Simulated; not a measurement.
# MnPb3: one candidate structure, part 2 of 2

Where does MnPb3 go from the start given, Cu3Au (L1_2) type (Pm-3m, No. 221)?

DFT PBE, scalar-relativistic, plane waves, PAW. The steps go on from the part before.

### 4 Second relaxation

File input.yaml:

```yaml
crystal:
  lattice:
    - [4.8054010832, 0.0, 0.0]
    - [0.0, 4.8054010832, 0.0]
    - [0.0, 0.0, 4.8054010832]
  atoms:
    - { symbol: Mn, position: [0.0, 0.0, 0.0], spin: 4.82 }
    - { symbol: Pb, position: [0.0, 0.5, 0.5] }
    - { symbol: Pb, position: [0.5, 0.0, 0.5] }
    - { symbol: Pb, position: [0.5, 0.5, 0.0] }
basis:
  ecutwfc: 420
kpoints:
  mp_grid: { grid: [10, 10, 10] }
hamiltonian:
  xc: pbe
scf:
  occupations: { method: gaussian, width: 0.1 }
output:
  forces: true
  stress: true
  eigenvalues: true
  populations: true
magnetization:
  spin_polarized: true
relax:
  adjacent_minimum: "off"
  f_tol: 0.01
  max_steps: 80
  cell: { stress_tol: 0.05 }
```

On the command line:

```bash
$ dft run input.yaml --threads 1 --pin off --max-ram 2560MiB --backend cpu --events-out ev --progress --plain --runs-dir out
```

The program printed, shortened:

```text
Warning: RAYON_NUM_THREADS=1 ignored (pool sized by the plan → 1); use --threads N
[...]
Pseudopotentials: kind: paw
Pseudopotential: Mn, paw, valence charge 15, recommended cutoff 420 eV (normal), Mn.paw
Pseudopotential: Pb, paw, valence charge 14, recommended cutoff 420 eV (normal), Pb.paw
Functional definition: PBE
[...]
Crystal: 4 atoms, lattice volume = 110.966 Å³
Basis set: ecut = 420 eV, 2109 PW (Γ), exchange–correlation on 72×72×72 points (8 copies of the dense FFT grid, shifted against one another)
Bands: 38, of which v1, the nominal top of the filled ones, is band 29 counted from 1 (28 counted from 0)
Symmetry: 48 space group operations
Space group: Pm-3m (ITA 221), of the structure as read, at distance tolerance 4.8e-5 Å
Magnetic group: BNS 221.92 (UNI 1594), of the structure as read, at distance tolerance 4.8e-5 Å
k-points: 56 of 1000
[...]
Starting moments: Σ|m| = 4.82 μB on 1 of 4 sites
[...]
--- Stress (GPa, compression-positive) ---
       -0.005821       0.000000       0.000000
        0.000000      -0.005821       0.000000
        0.000000       0.000000      -0.005821
  P = ⅓ Tr σ = -0.0058 GPa (-0.058 kbar)
--- Band table (eV; the first three rows and the last of 112) ---
[...]
--- Relaxed structure (1 steps of the walk, 1 accepted, 1 SCFs on fresh bases) ---
  F+E_penalty+E_count = -39616.67626492 eV   max|allowed force component| = 1.092e-28 eV/Å   (the final SCF, on the basis selected at the relaxed cell)
  cell:  # Å, volume = 110.9657 Å³
    - [4.8054010832, 0.0, 0.0]
    - [0.0, 4.8054010832, 0.0]
    - [0.0, 0.0, 4.8054010832]
  atoms:
    - { symbol: Mn, position: [0.0, 0.0, 0.0] }
    - { symbol: Pb, position: [0.0, 0.5, 0.5] }
    - { symbol: Pb, position: [0.5, 0.0, 0.5] }
    - { symbol: Pb, position: [0.5, 0.5, 0.0] }
--- Löwdin populations: 4 sites ---
  site symbol       q [e]    m [muB]
     0     Mn     14.1625     4.4628
     1     Pb     14.2063    -0.0734
     2     Pb     14.2063    -0.0734
     3     Pb     14.2063    -0.0734
  spilling = 0.003833 (of n_electrons = 57.000000)
```

Wall time 90 s (1 thread of Arm Neoverse V1, shared host); peak memory 0.63 GiB.

The steps of the relaxation:

```csv
step,E - E(step 1) (eV/cell),largest force component (eV/Å),pressure (GPa),volume (Å³)
1,0.0000,0.0000,-0.01,110.97
2,0.0000,0.0000,-0.01,110.97
```

Step 1 is the start. Step 2 repeats the geometry before it on a plane-wave basis chosen anew for that cell, so its energy need not be comparable with the rows above.

|  | before | after | change |
| --- | --- | --- | --- |
| a (Å) | 4.805 | 4.805 | 0.0 % |
| b (Å) | 4.805 | 4.805 | 0.0 % |
| c (Å) | 4.805 | 4.805 | 0.0 % |
| volume (Å³/atom) | 27.74 | 27.74 | 0.0 % |
| shortest distance (Å) | 3.398 | 3.398 | 0.0 % |
| space group (0.01 Å) | Pm-3m | Pm-3m | same |

The run keeps the 48 symmetry operations of the start, so it could not have lowered the symmetry.

By site:

```csv
atom,moment in the atom's sphere (μB),Löwdin electrons
Mn1,4.38,14.16
Pb2,-0.04,14.21
Pb3,-0.04,14.21
Pb4,-0.04,14.21
```

The Löwdin counts miss 0.22 of the 57 electrons, which the atomic orbitals do not span, so they are no charges.

### 5 Results

This closing draws on all 2 parts. Changes of volume or cell count from the first structure of part 1.

Formation energies count from the elements, computed with the same settings in runs not shown here.

```
                          quantity                                                                      value
                              cell  a = 4.805 Å, b = 4.805 Å, c = 4.805 Å, α = 90.00°, β = 90.00°, γ = 90.00°
                       space group                                                            Pm-3m (No. 221)
                            volume                                                              27.74 Å³/atom
                   gap on the mesh                                                               none (metal)
formation energy from the elements                                                             +0.357 eV/atom
                    largest moment                                                                    4.38 μB
```

**Reading.** The space group stayed Pm-3m, and from the first guess the volume went from 25.79 to 27.74 Å³/atom. The formation energy of +0.36 eV/atom is positive, so the elements lie lower than this structure; another structure of the compound can lie lower. The runs treat Pb without spin-orbit coupling.
